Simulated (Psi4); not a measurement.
**InH3Cl− ([InClH3]-) at RASSCF(8,7)/LANL2DZ (core potential, Cartesian functions, ex level 2, nat orbs yes, 2 states averaged)**

We compute a single-point energy of InH3Cl− ([InClH3]-). 

Program for the calculation: Psi4 1.11.

## (1) The structure to begin with

The species is InH3Cl− (5 atoms), meant as a singlet with charge -1. SMILES: `[H][In-]([H])([H])[Cl]`. Geometry: a GFN2-xTB relaxation, a rough one for these elements and not checked as a minimum.

Bond lengths: In1–Cl2 2.339 Å, In1–H3 1.697 Å, In1–H4 1.696 Å, In1–H5 1.697 Å. Angles: Cl2–In1–H3 106.6°, Cl2–In1–H4 106.7°, Cl2–In1–H5 106.7°, H3–In1–H4 111.9°, H3–In1–H5 112.2°, H4–In1–H5 112.2°.

## (2) The energy at RASSCF(8,7)/LANL2DZ (core potential, Cartesian functions, ex level 2, nat orbs yes, 2 states averaged)

The input, job.in:

```
memory 1.6 GB

molecule system {
  -1 1
  In    -0.002150     0.000620    -0.175700
  Cl     0.012800    -0.020350     2.163640
  H      1.620790     0.013380    -0.670930
  H     -0.818090     1.410990    -0.645940
  H     -0.813350    -1.404640    -0.671060
  symmetry c1
  no_reorient
  no_com
}

set basis LANL2DZ
set scf_type pk
set restricted_docc [3]
set mcscf_type conv
set mcscf_algorithm ts
set mcscf_maxiter 60
set ras1 [3]
set ras2 [2]
set ras3 [2]
set ex_level 2
set num_roots 2
set avg_states [0, 1]
set nat_orbs true
set mcscf_r_convergence 0.0001
set mcscf_e_convergence 1e-06

energy_value = energy("rasscf")
```

Launch:

```
$ psi4 job.in job.out -n 1
```

job.out:

```text
Psi4 1.11 release

   => Loading Basis Set <=

    Name: LANL2DZ
    Role: ORBITAL
    Keyword: BASIS

    !!!  WARNING: ECP capability is in beta. Please check occupations closely.  !!!

         ---------------------------------------------------------
                                   SCF
                              RHF Reference
                        1 Threads,   1525 MiB Core
         ---------------------------------------------------------

  ==> Geometry <==

    Molecular point group: c1
    Full point group: C1

    Geometry (in Angstrom), charge = -1, multiplicity = 1:

       Center              X                  Y                   Z               Mass
    ------------   -----------------  -----------------  -----------------  -----------------
         IN          -0.002150000000     0.000620000000    -0.175700000000   114.903878776000
         CL           0.012800000000    -0.020350000000     2.163640000000    34.968852682000
         H            1.620790000000     0.013380000000    -0.670930000000     1.007825032230
         H           -0.818090000000     1.410990000000    -0.645940000000     1.007825032230
         H           -0.813350000000    -1.404640000000    -0.671060000000     1.007825032230

  Running in c1 symmetry.

  Rotational constants: A =      2.11133  B =      0.09768  C =      0.09767 [cm^-1]
  Rotational constants: A =  63296.17876  B =   2928.40604  C =   2928.05168 [MHz]
  Nuclear repulsion =   11.530035940319088

  Charge       = -1
  Multiplicity = 1
  Electrons    = 14
  Nalpha       = 7
  Nbeta        = 7

  ==> Algorithm <==

  SCF Algorithm Type is PK.
  DIIS enabled.
  MOM disabled.
  Fractional occupation disabled.
  Guess Type is SAD.
  Energy threshold   = 1.00e-08
  Density threshold  = 1.00e-08
  Integral threshold = 1.00e-12

  ==> Primary Basis <==

  Basis Set: LANL2DZ
    Blend: LANL2DZ
    Number of shells: 14
    Number of basis functions: 22
    Number of Cartesian functions: 22
    Spherical Harmonics?: false
    Max angular momentum: 1

  Core potential: LANL2DZ
    Number of shells: 7
    Number of ECP primitives: 36
    Number of ECP core electrons: 56
    Max angular momentum: 3

  ==> Integral Setup <==

  Using in-core PK algorithm.
   Calculation information:
      Number of atoms:                   5
      Number of AO shells:              14
      Number of primitives:             24
      Number of atomic orbitals:        22
      Number of basis functions:        22

      Integral cutoff                 1.00e-12
      Number of threads:                 1

  Performing in-core PK
  Using 64262 doubles for integral storage.
  We computed 5565 shell quartets total.
  Whereas there are 5565 unique shell quartets.

  ==> DiskJK: Disk-Based J/K Matrices <==

    J tasked:                  Yes
    K tasked:                  Yes
    wK tasked:                  No
    Memory [MiB]:             1144
    Schwarz Cutoff:          1E-12

  Minimum eigenvalue in the overlap matrix is 5.4497578156E-02.
  Reciprocal condition number of the overlap matrix is 1.8073710557E-02.
    Using symmetric orthogonalization.

  ==> Pre-Iterations <==

  SCF Guess: Superposition of Atomic Densities via on-the-fly atomic UHF (no occupation information).

   -------------------------
    Irrep   Nso     Nmo
   -------------------------
     A         22      22
   -------------------------
    Total      22      22
   -------------------------

  ==> Iterations <==

                        Total Energy        Delta E     RMS |[F,P]|

   @RHF iter SAD:   -16.12713591786193   -1.61271e+01   0.00000e+00
   @RHF iter   1:   -18.25906978669481   -2.13193e+00   1.05824e-02 ADIIS/DIIS
   @RHF iter   2:   -18.29426410118754   -3.51943e-02   2.37846e-03 ADIIS/DIIS
   @RHF iter   3:   -18.29621499910360   -1.95090e-03   4.22078e-04 ADIIS/DIIS
   @RHF iter   4:   -18.29632480601456   -1.09807e-04   4.22795e-05 DIIS
   @RHF iter   5:   -18.29632614280531   -1.33679e-06   5.76533e-06 DIIS
   @RHF iter   6:   -18.29632617482036   -3.20151e-08   9.36572e-07 DIIS
   @RHF iter   7:   -18.29632617571004   -8.89671e-10   1.23151e-07 DIIS
   @RHF iter   8:   -18.29632617572463   -1.45945e-11   1.76843e-08 DIIS
   @RHF iter   9:   -18.29632617572490   -2.70006e-13   1.22069e-09 DIIS
  Energy and wave function converged.

  ==> Post-Iterations <==

    Orbital Energies [Eh]
    ---------------------

    Doubly Occupied:

       1A     -0.828316     2A     -0.384496     3A     -0.255106
       4A     -0.254999     5A     -0.251058     6A     -0.199672
       7A     -0.199307

    Virtual:

       8A      0.266105     9A      0.316587    10A      0.316918
      11A      0.438945    12A      0.523714    13A      0.524365
      14A      0.533620    15A      1.150700    16A      1.150895
      17A      1.195343    18A      1.438783    19A      1.486860
      20A      1.486916    21A      6.623328    22A     12.314810

    Final Occupation by Irrep:
              A
    DOCC [     7 ]
    NA   [     7 ]
    NB   [     7 ]

  @RHF Final Energy:   -18.29632617572490

   => Energetics <=

    Nuclear Repulsion Energy =             11.5300359403190882
    One-Electron Energy =                 -54.9068142829245858
    Two-Electron Energy =                  25.0804521668805975
    Total Energy =                        -18.2963261757249001

Computation Completed

Properties will be evaluated at   0.000000,   0.000000,   0.000000 [a0]

Properties computed using the SCF density matrix

 Multipole Moments:

 ------------------------------------------------------------------------------------
     Multipole            Electronic (a.u.)      Nuclear  (a.u.)        Total (a.u.)
 ------------------------------------------------------------------------------------

 L = 1.  Multiply by 2.5417464519 to convert [e a0] to [Debye]
 Dipole X            :         -0.1490778            0.1370051           -0.0120727
 Dipole Y            :          0.2386571           -0.2283923            0.0102648
 Dipole Z            :        -25.2894287           23.8680913           -1.4213374
 Magnitude           :                                                    1.4214257

 ------------------------------------------------------------------------------------

	total time  =          1 seconds =       0.02 minutes
 MINTS: Wrapper to libmints.

   Calculation information:
      Number of threads:                 1
      Number of atoms:                   5
      Number of AO shells:              14
      Number of SO shells:              14
      Number of primitives:             24
      Number of atomic orbitals:        22
      Number of basis functions:        22

      Number of irreps:                  1
      Integral cutoff                 1.00e-12
      Number of functions per irrep: [  22 ]

 OEINTS: Overlap, kinetic, potential, dipole, and quadrupole integrals
         stored in file 35.

      Computing two-electron integrals...done
      Computed 31072 non-zero two-electron integrals.
        Stored in file 33.

 MINTS: Wrapper to libmints.

   Calculation information:
      Number of threads:                 1
      Number of atoms:                   5
      Number of AO shells:              14
      Number of SO shells:              14
      Number of primitives:             24
      Number of atomic orbitals:        22
      Number of basis functions:        22

      Number of irreps:                  1
      Integral cutoff                 1.00e-12
      Number of functions per irrep: [  22 ]

 OEINTS: Overlap, kinetic, potential, dipole, and quadrupole integrals
         stored in file 35.

      Computing two-electron integrals...done
      Computed 31072 non-zero two-electron integrals.
        Stored in file 33.

         ---------------------------------------------------------
                Multi-Configurational Self-Consistent Field
                            (a 'D E T C I' module)

         ---------------------------------------------------------

   ==> Parameters <==

    EX LEVEL       =        2      H0 BLOCKSIZE  =     1000
    VAL EX LEVEL   =        0      H0 GUESS SIZE =     1000
    H0COUPLINGSIZE =        0      H0 COUPLING   =       NO
    MAXITER        =       12      NUM PRINT     =       20
    NUM ROOTS      =        2      ICORE         =        1
    PRINT LVL      =        1      FCI           =       NO
    R CONV         = 1.00e-07      MIXED         =      YES
    E CONV         = 1.00e-06      MIXED4        =      YES
    R4S            =       NO      REPL OTF      =       NO
    DIAG METHOD    =      SEM      FOLLOW ROOT   =        0
    PRECONDITIONER = DAVIDSON      UPDATE        = DAVIDSON
    S              =   0.0000      Ms0           =      YES
    GUESS VECTOR   =  H0BLOCK      OPENTYPE      =     NONE
    COLLAPSE SIZE  =        1      HD AVG        = EVANGELISTI
    MAX NUM VECS   =       26      REF SYM       =     AUTO
    IOPEN        =       NO

    EX ALLOW       =  1  1
    STATE AVERAGE  =  0(0.50)  1(0.50)

   ==> CI Orbital and Space information <==

    RAS1 LVL      =        2      A RAS3 MAX    =        2
    RAS1 MIN      =        4      B RAS3 MAX    =        2
    A RAS1 LVL    =        2      RAS4 LVL      =        7
    A RAS1 MIN    =        1      A RAS4 MAX    =        0
    A RAS1 MAX    =        3      B RAS4 MAX    =        0
    B RAS1 LVL    =        2      RAS4 MAX      =        0
    B RAS1 MIN    =        1      A RAS34 MAX   =        2
    B RAS1 MAX    =        3      B RAS34 MAX   =        2
    RAS3 LVL      =        5      RAS34 MAX     =        2
    RAS3 MAX      =        2
   ------------------------------------
               Space    Total     A
   ------------------------------------
                 Nso       22    22
                 Nmo       22    22
               Ndocc        7     7
               Nsocc        0     0
   ------------------------------------
               MCSCF Spaces
   ------------------------------------
         Frozen DOCC        0     0
     Restricted DOCC        3     3
                RAS1        3     3
                RAS2        2     2
                RAS3        2     2
                RAS4        0     0
      Active (total)        7     7
     Restricted UOCC       12    12
         Frozen UOCC        0     0
   ------------------------------------

   ==> Setting up CI strings <==

    There are 34 alpha and 34 beta strings
    The CI space requires 463 (4.63E+02) determinants and 26 blocks

   ==> Setting up MCSCF integrals <==

  Using in-core PK algorithm.
   Calculation information:
      Number of atoms:                   5
      Number of AO shells:              14
      Number of primitives:             24
      Number of atomic orbitals:        22
      Number of basis functions:        22

      Integral cutoff                 1.00e-12
      Number of threads:                 1

  Performing in-core PK
  Using 64262 doubles for integral storage.
  We computed 5565 shell quartets total.
  Whereas there are 5565 unique shell quartets.

  ==> DiskJK: Disk-Based J/K Matrices <==

    J tasked:                  Yes
    K tasked:                  Yes
    wK tasked:                  No
    Memory [MiB]:             1220
    Schwarz Cutoff:          1E-12

   ==> Starting MCSCF iterations <==

        Iter         Total Energy       Delta E   Orb RMS    CI RMS  NCI NORB
(sem_iter): H0block_->H0b_diag[1][1] - H0block_->H0b_diag[2][1] = 0.697954 - -0.697954 = 1.395907 > 1.0E-8
(sem_iter): H0block_->H0b_diag[1][2] - H0block_->H0b_diag[2][2] = -0.042113 - 0.042113 = -0.084226 > 1.0E-8
   @MCSCF  1:    -18.159948304045    1.3638e-01  8.04e-03  4.19e-12    1    1  Initial CI
      Warning! Maxstep = 0.62, scaling to 0.50
   @MCSCF  2:    -18.178053121788   -1.8105e-02  5.78e-03  4.17e-06   11    1  TS
   @MCSCF  3:    -18.194437470981   -1.6384e-02  3.45e-03  4.05e-06   11    1  TS
   @MCSCF  4:    -18.197101607741   -2.6641e-03  1.47e-03  2.14e-06   11    1  TS, DIIS
   @MCSCF  5:    -18.197623861709   -5.2225e-04  9.68e-04  8.18e-07   12    1  TS, DIIS
   @MCSCF  6:    -18.197784297348   -1.6044e-04  7.48e-04  4.91e-07   12    1  TS, DIIS
   @MCSCF  7:    -18.197899898866   -1.1560e-04  3.51e-04  0.00e+00   12    1  TS, DIIS
   @MCSCF  8:    -18.197947385907   -4.7487e-05  1.89e-04  0.00e+00   12    1  TS, DIIS
   @MCSCF  9:    -18.197979083417   -3.1698e-05  1.94e-04  0.00e+00   12    1  TS, DIIS
   @MCSCF 10:    -18.198020464832   -4.1381e-05  1.64e-04  0.00e+00   12    1  TS, DIIS
   @MCSCF 11:    -18.198065108716   -4.4644e-05  1.39e-04  0.00e+00   12    1  TS, DIIS
   @MCSCF 12:    -18.198099671433   -3.4563e-05  1.29e-04  0.00e+00   12    1  TS, DIIS
   @MCSCF 13:    -18.198125705811   -2.6034e-05  1.22e-04  0.00e+00   12    1  TS, DIIS
   @MCSCF 14:    -18.198142779598   -1.7074e-05  1.19e-04  0.00e+00   12    1  TS, DIIS
   @MCSCF 15:    -18.198179357600   -3.6578e-05  1.13e-04  0.00e+00   12    1  TS, DIIS
   @MCSCF 16:    -18.198228949510   -4.9592e-05  1.05e-04  0.00e+00   12    1  TS, DIIS
   @MCSCF 17:    -18.198324233086   -9.5284e-05  9.74e-05  0.00e+00   12    1  TS, DIIS
   @MCSCF 18:    -18.198335533659   -1.1301e-05  9.45e-05  0.00e+00   12    1  TS, DIIS
   @MCSCF 19:    -18.198395628850   -6.0095e-05  9.11e-05  0.00e+00   12    1  TS, DIIS
   @MCSCF 20:    -18.198455969439   -6.0341e-05  8.85e-05  0.00e+00   12    1  TS, DIIS
   @MCSCF 21:    -18.198497236359   -4.1267e-05  8.72e-05  0.00e+00   12    1  TS, DIIS
   @MCSCF 22:    -18.198515661778   -1.8425e-05  8.87e-05  0.00e+00   12    1  TS, DIIS
   @MCSCF 23:    -18.198504005375    1.1656e-05  8.82e-05  4.54e-08   12    1  TS, DIIS
   @MCSCF 24:    -18.198511179511   -7.1741e-06  8.78e-05  5.62e-08   12    1  TS, DIIS
   @MCSCF 25:    -18.198547091481   -3.5912e-05  8.54e-05  0.00e+00   12    1  TS, DIIS
   @MCSCF 26:    -18.198579487841   -3.2396e-05  8.40e-05  0.00e+00   12    1  TS, DIIS
   @MCSCF 27:    -18.198592104647   -1.2617e-05  8.29e-05  0.00e+00   12    1  TS, DIIS
   @MCSCF 28:    -18.198629588766   -3.7484e-05  8.09e-05  0.00e+00   12    1  TS, DIIS
   @MCSCF 29:    -18.198635764657   -6.1759e-06  8.03e-05  0.00e+00   12    1  TS, DIIS
   @MCSCF 30:    -18.198656393568   -2.0629e-05  7.99e-05  0.00e+00   12    1  TS, DIIS
   @MCSCF 31:    -18.198686488250   -3.0095e-05  7.59e-05  0.00e+00   12    1  TS, DIIS
   @MCSCF 32:    -18.198682099701    4.3885e-06  7.77e-05  5.51e-08   12    1  TS, DIIS
   @MCSCF 33:    -18.198689859905   -7.7602e-06  7.57e-05  4.62e-08   11    1  TS, DIIS
   @MCSCF 34:    -18.198707996877   -1.8137e-05  7.38e-05  0.00e+00   12    1  TS, DIIS
   @MCSCF 35:    -18.198741483883   -3.3487e-05  7.30e-05  0.00e+00   12    1  TS, DIIS
   @MCSCF 36:    -18.198760223660   -1.8740e-05  6.83e-05  0.00e+00   12    1  TS, DIIS
   @MCSCF 37:    -18.198769340564   -9.1169e-06  6.87e-05  0.00e+00   12    1  TS, DIIS
   @MCSCF 38:    -18.198780988068   -1.1648e-05  6.53e-05  0.00e+00   12    1  TS, DIIS
   @MCSCF 39:    -18.198791772348   -1.0784e-05  6.31e-05  0.00e+00   12    1  TS, DIIS
   @MCSCF 40:    -18.198797302902   -5.5306e-06  6.18e-05  0.00e+00   12    1  TS, DIIS
   @MCSCF 41:    -18.198799925340   -2.6224e-06  6.09e-05  0.00e+00   12    1  TS, DIIS
   @MCSCF 42:    -18.198809469943   -9.5446e-06  5.85e-05  0.00e+00   12    1  TS, DIIS
   @MCSCF 43:    -18.198821213723   -1.1744e-05  5.62e-05  0.00e+00   12    1  TS, DIIS
   @MCSCF 44:    -18.198825237527   -4.0238e-06  5.48e-05  0.00e+00   12    1  TS, DIIS
   @MCSCF 45:    -18.198828741016   -3.5035e-06  5.36e-05  0.00e+00   12    1  TS, DIIS
   @MCSCF 46:    -18.198829290429   -5.4941e-07  5.33e-05  2.21e-08   12    1  TS, DIIS

          @MCSCF has converged!

   @MCSCF Final Energy:  -18.198829290428549

   ==> Energetics <==

    SCF energy =          -18.296326175724900
    Total MCSCF energy =  -18.198829290428549

   ==> MCSCF root 0 information <==

    MCSCF Root 0 energy =   -18.323343765719372

   Active Space Natural occupation numbers:

         A   1.999701         A   1.998680         A   1.979904
         A   1.972763         A   0.028441         A   0.018879
         A   0.001632

   The 20 most important determinants:

    *   1   -0.982516  (    0,    0)  4AX 5AX 6AX 7AX
    *   2    0.071015  (    0,    2)  4AX 5AX 6AX 7AA 9AB
    *   3    0.071015  (    2,    0)  4AX 5AX 6AX 7AB 9AA
    *   4    0.068344  (    3,    3)  4AX 5AX 6AX 10AX
    *   5    0.045291  (    2,    2)  4AX 5AX 6AX 9AX
    *   6   -0.037651  (    3,    7)  4AX 5AX 6AA 7AB 9AB 10AA
    *   7   -0.037651  (    7,    3)  4AX 5AX 6AB 7AA 9AA 10AB
    *   8    0.037626  (   13,   13)  4AX 5AX 7AX 10AX
    *   9   -0.033896  (    2,   13)  4AX 5AX 6AA 7AB 9AA 10AB
    *  10   -0.033896  (   13,    2)  4AX 5AX 6AB 7AA 9AB 10AA
    *  11    0.033873  (    3,    8)  4AX 5AA 6AX 7AB 9AB 10AA
    *  12    0.033873  (    8,    3)  4AX 5AB 6AX 7AA 9AA 10AB
    *  13    0.031475  (    2,   14)  4AX 5AA 6AX 7AB 9AA 10AB
    *  14    0.031475  (   14,    2)  4AX 5AB 6AX 7AA 9AB 10AA
    *  15    0.026871  (   14,   14)  4AX 6AX 7AX 10AX
    *  16   -0.026298  (   13,   14)  4AX 5AA 6AB 7AX 10AX
    *  17   -0.026298  (   14,   13)  4AX 5AB 6AA 7AX 10AX
    *  18    0.020450  (    7,    7)  4AX 5AX 7AX 9AX
    *  19    0.018805  (    5,    5)  4AX 6AX 7AX 8AX
    *  20   -0.018628  (    3,   15)  4AA 5AX 6AX 7AB 10AX

   ==> MCSCF root 1 information <==

    MCSCF Root 1 energy =   -18.074314815137726

   Active Space Natural occupation numbers:

         A   1.997173         A   1.989280         A   1.936679
         A   1.007059         A   1.000774         A   0.055175
         A   0.013860

   The 20 most important determinants:

    *   1   -0.683426  (    0,    1)  4AX 5AX 6AX 7AA 8AB
    *   2   -0.683426  (    1,    0)  4AX 5AX 6AX 7AB 8AA
    *   3    0.077621  (    3,    4)  4AX 5AX 6AA 7AB 8AB 10AA
    *   4    0.077621  (    4,    3)  4AX 5AX 6AB 7AA 8AA 10AB
    *   5   -0.074030  (    3,    5)  4AX 5AA 6AX 7AB 8AB 10AA
    *   6   -0.074030  (    5,    3)  4AX 5AB 6AX 7AA 8AA 10AB
    *   7   -0.053756  (   14,    1)  4AX 5AB 6AX 7AA 8AB 10AA
    *   8   -0.053756  (    1,   14)  4AX 5AA 6AX 7AB 8AA 10AB
    *   9    0.041200  (   13,    1)  4AX 5AX 6AB 7AA 8AB 10AA
    *  10    0.041200  (    1,   13)  4AX 5AX 6AA 7AB 8AA 10AB
    *  11   -0.036421  (    0,   16)  4AX 5AX 6AA 7AA 8AB 10AB
    *  12   -0.036421  (   16,    0)  4AX 5AX 6AB 7AB 8AA 10AA
    *  13   -0.036041  (    6,    0)  4AB 5AX 6AX 7AX 8AA
    *  14   -0.036041  (    0,    6)  4AA 5AX 6AX 7AX 8AB
    *  15   -0.035635  (    2,    1)  4AX 5AX 6AX 8AB 9AA
    *  16   -0.035635  (    1,    2)  4AX 5AX 6AX 8AA 9AB
    *  17    0.034590  (   13,   16)  4AX 5AX 7AA 8AB 10AX
    *  18    0.034590  (   16,   13)  4AX 5AX 7AB 8AA 10AX
    *  19    0.032837  (    2,    6)  4AA 5AX 6AX 7AB 8AB 9AA
    *  20    0.032837  (    6,    2)  4AB 5AX 6AX 7AA 8AA 9AB

Properties will be evaluated at   0.000000,   0.000000,   0.000000 [a0]

Properties computed using the RASSCF density matrix

 Multipole Moments:

 ------------------------------------------------------------------------------------
     Multipole            Electronic (a.u.)      Nuclear  (a.u.)        Total (a.u.)
 ------------------------------------------------------------------------------------

 L = 1.  Multiply by 2.5417464519 to convert [e a0] to [Debye]
 Dipole X            :          0.0450023            0.1370051            0.1820074
 Dipole Y            :          0.5600995           -0.2283923            0.3317072
 Dipole Z            :        -25.0221754           23.8680913           -1.1540840
 Magnitude           :                                                    1.2145231

 ------------------------------------------------------------------------------------

    Psi4 run time: 0:00:05.95
```

Run time: 6.9 s. Hardware: 1 thread of Intel Xeon 6975P-C (Granite Rapids), shared host; peak memory 0.19 GiB.

## (3) Results

At RASSCF(8,7)/LANL2DZ (core potential, Cartesian functions, ex level 2, nat orbs yes, 2 states averaged):

| quantity | value |
| --- | --- |
| average energy of the states | -18.19883 Eh |
| lowest excitation energy within this active space | 6.78 eV |

**Reading.** For an anion, states without diffuse functions may be basis-held continuum.
